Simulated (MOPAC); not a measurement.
# AlH3Se3 (SMILES [SeH][Al]([SeH])[SeH]): PM6-D3

Aim: the adiabatic ionisation energy of AlH3Se3 at PM6-D3, from 2 runs. 

The results are computed with MOPAC 23.2.5.

5 further runs of the same task are left out: 5 set aside as unsound or not needed.

**1. The molecule**

The species is AlH3Se3 (7 atoms), meant as a singlet with charge 0. SMILES: `[SeH][Al]([SeH])[SeH]`. All atoms were displaced at random from a relaxed shape. The run starts from this shape.

Bond lengths: Se1–Al2 2.300 Å, Al2–Se3 2.303 Å, Al2–Se4 2.330 Å, Se1–H5 1.466 Å, Se3–H6 1.462 Å, Se4–H7 1.457 Å. Angles: Se1–Al2–Se3 117.0°, Se1–Al2–Se4 123.6°, Se3–Al2–Se4 119.4°, Al2–Se1–H5 92.6°, Al2–Se3–H6 91.2°, Al2–Se4–H7 91.5°.

**2. A structure relaxation at PM6-D3**

calc.mop reads:

```
CYCLES=300 PRECISE GNORM=0.01 GRADIENTS DISP PM6-D3 THREADS=1 AUX(PRECISION=6)
optimise of AlH3Se3

Se    -2.260024     0.514000     0.355457
Al    -0.020843    -0.008363     0.389231
Se     0.969407    -0.235527     2.456017
Se     1.256970    -0.327725    -1.532256
H     -2.310086     0.497353    -1.109869
H      2.264701    -0.515887     1.839638
H      0.115282    -0.032220    -2.388304
```

Command:

```bash
$ mopac calc.mop
```

calc.out, cut to the lines that bear on the results:

```text
MOPAC v23.2.5
PM6-D3 CALCULATION RESULTS
[...]
 *  GNORM      - EXIT WHEN GRADIENT NORM DROPS BELOW 0.010
[...]
           Empirical Formula: H3 Se3 Al  =     7 atoms
      MOLECULAR POINT GROUP   :   Cs
[...]
 CYCLE:     1 TIME:   0.000 TIME LEFT:  2.00D  GRAD.:    33.280 HEAT: -31.50626
[...]
 CYCLE:    37 TIME:   0.000 TIME LEFT:  2.00D  GRAD.:     0.009 HEAT: -32.32632
[...]
     SCF FIELD WAS ACHIEVED
[...]
                              SUM =        -32.32632 KCAL/MOL = FINAL HEAT OF FORMATION
          TOTAL ENERGY            =       -518.22438 EV
          ELECTRONIC ENERGY       =      -1374.58939 EV
          CORE-CORE REPULSION     =        856.36501 EV
          COSMO AREA              =        158.66 SQUARE ANGSTROMS
          COSMO VOLUME            =        157.25 CUBIC ANGSTROMS
          GRADIENT NORM           =          0.00906          =       0.00342 PER ATOM
          IONIZATION POTENTIAL    =          9.158275 EV
          HOMO LUMO ENERGIES (EV) =         -9.158 -0.293
          NO. OF FILLED LEVELS    =         12
          MOLECULAR WEIGHT        =        266.8852         POINT GROUP:  Cs
[...]
                             CARTESIAN COORDINATES
   1   Se       -2.290135385     0.519703734     0.329646463
   2   Al       -0.019705863    -0.012600173     0.400506346
   3   Se        1.002514990    -0.240085115     2.482046365
   4   Se        1.250567817    -0.321929889    -1.535416073
   5    H       -2.309063808     0.515036611    -1.143485796
   6    H        2.306813152    -0.549464337     1.864902019
   7    H        0.096407076    -0.055835984    -2.412256511
           Empirical Formula: H3 Se3 Al  =     7 atoms
      MOLECULAR POINT GROUP   :   Cs
[...]
              NET ATOMIC CHARGES AND DIPOLE CONTRIBUTIONS
  ATOM NO.   TYPE          CHARGE      No. of ELECS.   s-Pop       p-Pop       d-Pop
    1         Se          -0.192112        6.1921     1.98770     4.20442
    2         Al           0.332453        2.6675     1.01827     1.61725     0.03203
    3         Se          -0.195516        6.1955     1.98742     4.20810
    4         Se          -0.209272        6.2093     1.98751     4.22176
    5          H           0.081662        0.9183     0.91834
    6          H           0.096316        0.9037     0.90368
    7          H           0.086468        0.9135     0.91353
 DIPOLE           X         Y         Z       TOTAL
 POINT-CHG.     0.085    -0.026    -1.040     1.044
 HYBRID         0.025    -0.011    -0.920     0.920
 SUM            0.110    -0.037    -1.960     1.963
[...]
 * JOB ENDED NORMALLY *
[...]
```

It took 0.12 s on 1 thread of Arm Neoverse V1, shared host.

Step by step:

| step | energy from the first frame kept (eV) | largest force (eV/Å) |
| --- | --- | --- |
| 0 | 0.0000 | 0.8773 |
| 2 | -0.0191 | 0.5903 |
| 4 | -0.0311 | 0.1439 |
| 6 | -0.0340 | 0.0879 |
| 8 | -0.0351 | 0.0237 |
| 10 | -0.0354 | 0.0256 |
| 12 | -0.0354 | 0.0171 |
| 14 | -0.0355 | 0.0119 |
| 16 | -0.0355 | 0.0098 |
| 18 | -0.0355 | 0.0050 |
| 20 | -0.0355 | 0.0058 |
| 22 | -0.0355 | 0.0049 |
| 24 | -0.0355 | 0.0022 |
| 26 | -0.0355 | 0.0025 |
| 28 | -0.0355 | 0.0030 |
| 30 | -0.0356 | 0.0009 |
| 32 | -0.0356 | 0.0005 |
| 34 | -0.0356 | 0.0005 |
| 36 | -0.0356 | 0.0003 |

After the run. Bond lengths: Se1–Al2 2.333 Å, Al2–Se3 2.330 Å, Al2–Se4 2.336 Å, Se1–H5 1.473 Å, Se3–H6 1.476 Å, Se4–H7 1.474 Å. Angles: Se1–Al2–Se3 118.4°, Se1–Al2–Se4 122.3°, Se3–Al2–Se4 119.3°, Al2–Se1–H5 92.4°, Al2–Se3–H6 92.0°, Al2–Se4–H7 92.5°.

**3. The doublet cation: a geometry optimisation at PM6-D3**

mol.mop reads:

```
PM6-D3 DOUBLET CYCLES=300 GNORM=0.05 DISP CHARGE=1 UHF AUX(PRECISION=6) T=10M THREADS=1
AlH3Se3 charge 1

Se -2.290135 1 0.519704 1 0.329646 1
Al -0.019706 1 -0.012600 1 0.400506 1
Se 1.002515 1 -0.240085 1 2.482046 1
Se 1.250568 1 -0.321930 1 -1.535416 1
H -2.309064 1 0.515037 1 -1.143486 1
H 2.306813 1 -0.549464 1 1.864902 1
H 0.096407 1 -0.055836 1 -2.412257 1
```

Command:

```bash
$ mopac mol.mop
```

mol.out:

```text
MOPAC v23.2.5
PM6-D3 CALCULATION RESULTS

 *  PM6-D3     - CORRECT DISPERSION USING D3 METHOD
 *  DOUBLET    - SPIN STATE DEFINED AS A DOUBLET
 *  UHF        - UNRESTRICTED HARTREE-FOCK CALCULATION
 *
 *
 *
 *                 CHARGE ON SYSTEM = +1
 *
 *
 *
 *  THREADS=1  - MULTI-THREADING NOT USED
 *  CYCLES=    - DO A MAXIMUM OF 300 STEPS
 *  GNORM      - EXIT WHEN GRADIENT NORM DROPS BELOW 0.050
 *  AUX        - OUTPUT AUXILIARY INFORMATION
 *  DISP       - PRINT DISPERSION AND HYDROGEN BOND ENERGIES
PM6-D3 DOUBLET CYCLES=300 GNORM=0.05 DISP CHARGE=1 UHF AUX(PRECISION=6) T=10M THREADS=1
 AlH3Se3 charge 1

   ATOM   CHEMICAL          X               Y               Z
  NUMBER   SYMBOL      (ANGSTROMS)     (ANGSTROMS)     (ANGSTROMS)

     1      Se         -2.29013500  *   0.51970400  *   0.32964600  *
     2      Al         -0.01970600  *  -0.01260000  *   0.40050600  *
     3      Se          1.00251500  *  -0.24008500  *   2.48204600  *
     4      Se          1.25056800  *  -0.32193000  *  -1.53541600  *
     5       H         -2.30906400  *   0.51503700  *  -1.14348600  *
     6       H          2.30681300  *  -0.54946400  *   1.86490200  *
     7       H          0.09640700  *  -0.05583600  *  -2.41225700  *

          CARTESIAN COORDINATES

    NO.       ATOM           X           Y           Z

     1        Se         -2.2901      0.5197      0.3296
     2        Al         -0.0197     -0.0126      0.4005
     3        Se          1.0025     -0.2401      2.4820
     4        Se          1.2506     -0.3219     -1.5354
     5         H         -2.3091      0.5150     -1.1435
     6         H          2.3068     -0.5495      1.8649
     7         H          0.0964     -0.0558     -2.4123

           Empirical Formula: H3 Se3 Al  =     7 atoms

      MOLECULAR POINT GROUP   :   Cs

 DOUBLET STATE CALCULATION

          UHF CALCULATION, NO. OF ALPHA ELECTRONS =   12
                           NO. OF BETA  ELECTRONS =   11

          Geometry optimization using EF

          DIAGONAL MATRIX USED AS START HESSIAN

 CYCLE:     1 TIME:   0.008 TIME LEFT: 10.00M  GRAD.:    85.918 HEAT:  172.7597
 CYCLE:     2 TIME:   0.008 TIME LEFT: 10.00M  GRAD.:    32.613 HEAT:  169.4240
 CYCLE:     3 TIME:   0.000 TIME LEFT: 10.00M  GRAD.:    29.537 HEAT:  169.2935
 CYCLE:     4 TIME:   0.008 TIME LEFT: 10.00M  GRAD.:    20.629 HEAT:  168.9702
 CYCLE:     5 TIME:   0.000 TIME LEFT: 10.00M  GRAD.:    11.915 HEAT:  168.7811
 CYCLE:     6 TIME:   0.000 TIME LEFT: 10.00M  GRAD.:     7.954 HEAT:  168.6803
 CYCLE:     7 TIME:   0.008 TIME LEFT: 10.00M  GRAD.:    14.157 HEAT:  168.5329
 CYCLE:     8 TIME:   0.000 TIME LEFT: 10.00M  GRAD.:     9.470 HEAT:  168.3866
 CYCLE:     9 TIME:   0.000 TIME LEFT: 10.00M  GRAD.:     8.641 HEAT:  168.1928
 CYCLE:    10 TIME:   0.008 TIME LEFT: 10.00M  GRAD.:     8.891 HEAT:  168.0662
 CYCLE:    11 TIME:   0.000 TIME LEFT: 10.00M  GRAD.:     7.290 HEAT:  167.9085
 CYCLE:    12 TIME:   0.000 TIME LEFT: 10.00M  GRAD.:     5.703 HEAT:  167.8252
 CYCLE:    13 TIME:   0.008 TIME LEFT: 10.00M  GRAD.:     5.358 HEAT:  167.7160
 CYCLE:    14 TIME:   0.000 TIME LEFT: 10.00M  GRAD.:     4.774 HEAT:  167.6560
 CYCLE:    15 TIME:   0.000 TIME LEFT: 10.00M  GRAD.:     1.281 HEAT:  167.6197
 CYCLE:    16 TIME:   0.008 TIME LEFT: 10.00M  GRAD.:     0.717 HEAT:  167.6178
 CYCLE:    17 TIME:   0.000 TIME LEFT: 10.00M  GRAD.:     0.624 HEAT:  167.6171
 CYCLE:    18 TIME:   0.000 TIME LEFT: 10.00M  GRAD.:     0.948 HEAT:  167.6151
 CYCLE:    19 TIME:   0.008 TIME LEFT: 10.00M  GRAD.:     1.075 HEAT:  167.6127
 CYCLE:    20 TIME:   0.000 TIME LEFT: 10.00M  GRAD.:     0.444 HEAT:  167.6115
 CYCLE:    21 TIME:   0.008 TIME LEFT: 10.00M  GRAD.:     0.308 HEAT:  167.6112
 CYCLE:    22 TIME:   0.000 TIME LEFT: 10.00M  GRAD.:     0.322 HEAT:  167.6110
 CYCLE:    23 TIME:   0.000 TIME LEFT: 10.00M  GRAD.:     0.464 HEAT:  167.6107
 CYCLE:    24 TIME:   0.008 TIME LEFT: 10.00M  GRAD.:     0.464 HEAT:  167.6103
 CYCLE:    25 TIME:   0.000 TIME LEFT: 10.00M  GRAD.:     0.249 HEAT:  167.6099
 CYCLE:    26 TIME:   0.000 TIME LEFT: 10.00M  GRAD.:     0.228 HEAT:  167.6098
 CYCLE:    27 TIME:   0.008 TIME LEFT: 10.00M  GRAD.:     0.272 HEAT:  167.6097
 CYCLE:    28 TIME:   0.000 TIME LEFT: 10.00M  GRAD.:     0.291 HEAT:  167.6095
 CYCLE:    29 TIME:   0.000 TIME LEFT: 10.00M  GRAD.:     0.212 HEAT:  167.6093
 CYCLE:    30 TIME:   0.008 TIME LEFT: 10.00M  GRAD.:     0.034 HEAT:  167.6090

     GRADIENT =  0.03358 IS LESS THAN CUTOFF =  0.05000

 -------------------------------------------------------------------------------
 PM6-D3 DOUBLET CYCLES=300 GNORM=0.05 DISP CHARGE=1 UHF AUX(PRECISION=6) T=10M THREADS=1
 AlH3Se3 charge 1

     GEOMETRY OPTIMISED USING EIGENVECTOR FOLLOWING (EF).
     SCF FIELD WAS ACHIEVED

                              PM6-D3 CALCULATION

          FINAL HEAT OF FORMATION =        167.60896 KCAL/MOL =     701.27589 KJ/MOL

          TOTAL ENERGY            =     -11750.72902 KCAL/MOL = ELECTRONIC ENERGY + CORE-CORE REPULSION
          ENERGY OF ATOMS         =      11920.34524 KCAL/MOL
                              SUM =        169.61621 KCAL/MOL
          DISPERSION ENERGY       =         -2.00725 KCAL/MOL
                              SUM =        167.60896 KCAL/MOL = FINAL HEAT OF FORMATION

          TOTAL ENERGY            =       -509.55984 EV
          ELECTRONIC ENERGY       =      -1358.91256 EV
          CORE-CORE REPULSION     =        849.35272 EV
          COSMO AREA              =        159.74 SQUARE ANGSTROMS
          COSMO VOLUME            =        158.44 CUBIC ANGSTROMS

          GRADIENT NORM           =          0.03358          =       0.01269 PER ATOM
          IONIZATION POTENTIAL    =         12.702328 EV
          ALPHA SOMO LUMO (EV)    =        -12.819 -4.601
          BETA  SOMO LUMO (EV)    =        -12.702 -8.062
          NO. OF ALPHA ELECTRONS  =         12
          NO. OF BETA  ELECTRONS  =         11
          MOLECULAR WEIGHT        =        266.8852         POINT GROUP:  Cs

          MOLECULAR DIMENSIONS (Angstroms)

            Atom       Atom       Distance
            H     6    H     5     5.73350
            H     7   Se     3     3.96720
           Se     1   Se     4     0.02741

          SCF CALCULATIONS        =         32

          WALL-CLOCK TIME         =      0.094 SECONDS
          COMPUTATION TIME        =      0.095 SECONDS

   ATOM   CHEMICAL          X               Y               Z
  NUMBER   SYMBOL      (ANGSTROMS)     (ANGSTROMS)     (ANGSTROMS)

     1      Se         -2.32609252  *   0.52812399  *   0.45430405  *
     2      Al         -0.10025490  *   0.00500053  *   0.22077175  *
     3      Se          0.96890181  *  -0.23396776  *   2.43979334  *
     4      Se          1.36776479  *  -0.34805814  *  -1.51509018  *
     5       H         -2.52713682  *   0.58795565  *  -1.00947229  *
     6       H          2.30110467  *  -0.53663001  *   1.87087056  *
     7       H          0.31540560  *  -0.13006169  *  -2.53157725  *

                             CARTESIAN COORDINATES

   1   Se       -2.326092522     0.528123987     0.454304045
   2   Al       -0.100254898     0.005000531     0.220771745
   3   Se        0.968901814    -0.233967759     2.439793343
   4   Se        1.367764785    -0.348058136    -1.515090177
   5    H       -2.527136818     0.587955654    -1.009472288
   6    H        2.301104669    -0.536630011     1.870870560
   7    H        0.315405599    -0.130061694    -2.531577250

           Empirical Formula: H3 Se3 Al  =     7 atoms

      MOLECULAR POINT GROUP   :   Cs

          ALPHA EIGENVALUES
 -27.56196 -27.02802 -26.78287 -19.37580 -19.04024 -17.98343 -17.49860 -16.00694
 -15.79378 -15.70938 -13.33681 -12.81914  -4.60060  -4.31140  -3.61573  -3.02756
  -2.69032  -1.96321  -1.30327 102.30620 102.39280 102.66673 102.82235 102.91084

           BETA EIGENVALUES
 -26.97581 -26.71208 -24.63099 -19.13836 -18.63490 -17.97419 -17.45373 -15.69553
 -15.31987 -13.35757 -12.70233  -8.06157  -4.48583  -4.24247  -3.58437  -3.03609
  -2.65665  -1.96830  -1.30472 102.04797 102.07725 102.53879 102.57677 102.75914

              NET ATOMIC CHARGES AND DIPOLE CONTRIBUTIONS

  ATOM NO.   TYPE          CHARGE      No. of ELECS.   s-Pop       p-Pop       d-Pop
    1         Se          -0.042995        6.0430     1.98743     4.05556
    2         Al           0.338757        2.6612     1.05103     1.58012     0.03009
    3         Se           0.426088        5.5739     1.98565     3.58826
    4         Se          -0.065970        6.0660     1.98717     4.07880
    5          H           0.108012        0.8920     0.89199
    6          H           0.122950        0.8771     0.87705
    7          H           0.113159        0.8868     0.88684
 DIPOLE           X         Y         Z       TOTAL
 POINT-CHG.     2.118    -0.476     2.907     3.628
 HYBRID         0.210    -0.050    -0.690     0.722
 SUM            2.328    -0.526     2.218     3.258

          ATOMIC ORBITAL ELECTRON POPULATIONS

     Atom    s        px        py        pz      x^2-y^2     xz        z^2       yz        xy
    1 Se   1.98743   1.16676   1.80269   1.08612
    2 Al   1.05103   0.68878   0.31569   0.57565   0.00467   0.00941   0.00753   0.00321   0.00527
    3 Se   1.98565   1.18753   1.01526   1.38547
    4 Se   1.98717   1.10568   1.81504   1.15809
    5  H   0.89199
    6  H   0.87705
    7  H   0.88684

                    (SZ)    =    0.500000
                    (S**2)  =    0.758563

          ATOMIC ORBITAL SPIN POPULATIONS

    Atom   Total    s     px     py     pz   x^2-y^2  xz     z^2    yz     xy
         Atomic
    1 Se  0.0266  0.000 -0.000  0.025  0.002
    2 Al -0.0610 -0.008 -0.009 -0.015 -0.030  0.000  0.000 -0.000  0.001  0.000
    3 Se  1.0862  0.001  0.105  0.924  0.056
    4 Se  0.0182  0.000  0.001  0.018 -0.001
    5  H -0.0028 -0.003
    6  H -0.0648 -0.065
    7  H -0.0024 -0.002

 *                    *
 * JOB ENDED NORMALLY *
 *                    *

 TOTAL JOB TIME:             0.09 SECONDS

 == MOPAC DONE ==
```

It took 0.12 s on 1 thread of Arm Neoverse V1, shared host.

Step by step:

| step | energy from the first frame kept (eV) | largest force (eV/Å) |
| --- | --- | --- |
| 0 | 0.0000 | 3.0107 |
| 2 | -0.1503 | 0.8714 |
| 4 | -0.1725 | 0.3352 |
| 6 | -0.1833 | 0.3868 |
| 8 | -0.1980 | 0.1892 |
| 10 | -0.2104 | 0.1857 |
| 12 | -0.2187 | 0.1144 |
| 14 | -0.2229 | 0.0336 |
| 16 | -0.2230 | 0.0139 |
| 18 | -0.2232 | 0.0329 |
| 20 | -0.2233 | 0.0069 |
| 22 | -0.2233 | 0.0125 |
| 24 | -0.2233 | 0.0053 |
| 26 | -0.2233 | 0.0080 |
| 28 | -0.2233 | 0.0061 |
| 29 | -0.2234 | 0.0008 |

After the run. Bond lengths: Se1–Al2 2.298 Å, Al2–Se3 2.475 Å, Al2–Se4 2.301 Å, Se1–H5 1.479 Å, Se3–H6 1.480 Å, Se4–H7 1.479 Å. Angles: Se1–Al2–Se3 110.4°, Se1–Al2–Se4 136.8°, Se3–Al2–Se4 112.7°, Al2–Se1–H5 92.3°, Al2–Se3–H6 93.7°, Al2–Se4–H7 92.4°.

**4. Summary of results**

Level: PM6-D3.

```
                                                               quantity           value
                                 run 1, PM6-D3: total energy at the end    -19.04439 Eh
                                           run 1, PM6-D3: dipole moment          1.96 D
                                             run 1, PM6-D3: HOMO energy        -9.16 eV
                                             run 1, PM6-D3: LUMO energy        -0.29 eV
                                           run 1, PM6-D3: HOMO–LUMO gap         8.87 eV
                                       run 1, PM6-D3: dispersion energy    -8.93 kJ/mol
                                       run 1, PM6-D3: heat of formation  -32.3 kcal/mol
                                doublet cation: total energy at the end    -18.72598 Eh
                             doublet cation: HOMO energy (over α and β)       -12.70 eV
                             doublet cation: LUMO energy (over α and β)        -8.06 eV
                                      doublet cation: dispersion energy    -8.40 kJ/mol
                                      doublet cation: heat of formation  167.6 kcal/mol
                                                   doublet cation: ⟨S²⟩           0.759
adiabatic ionisation energy (to the doublet cation, no zero-point term)        8.670 eV
```

**Reading.** The adiabatic ionisation energy (to the doublet cation, no zero-point term) is 8.67 eV (200 kcal/mol). The optimisation (run 1, PM6-D3) took 36 steps and changed the energy by -0.036 eV. The optimisation (doublet cation) took 29 steps and changed the energy by -0.223 eV.
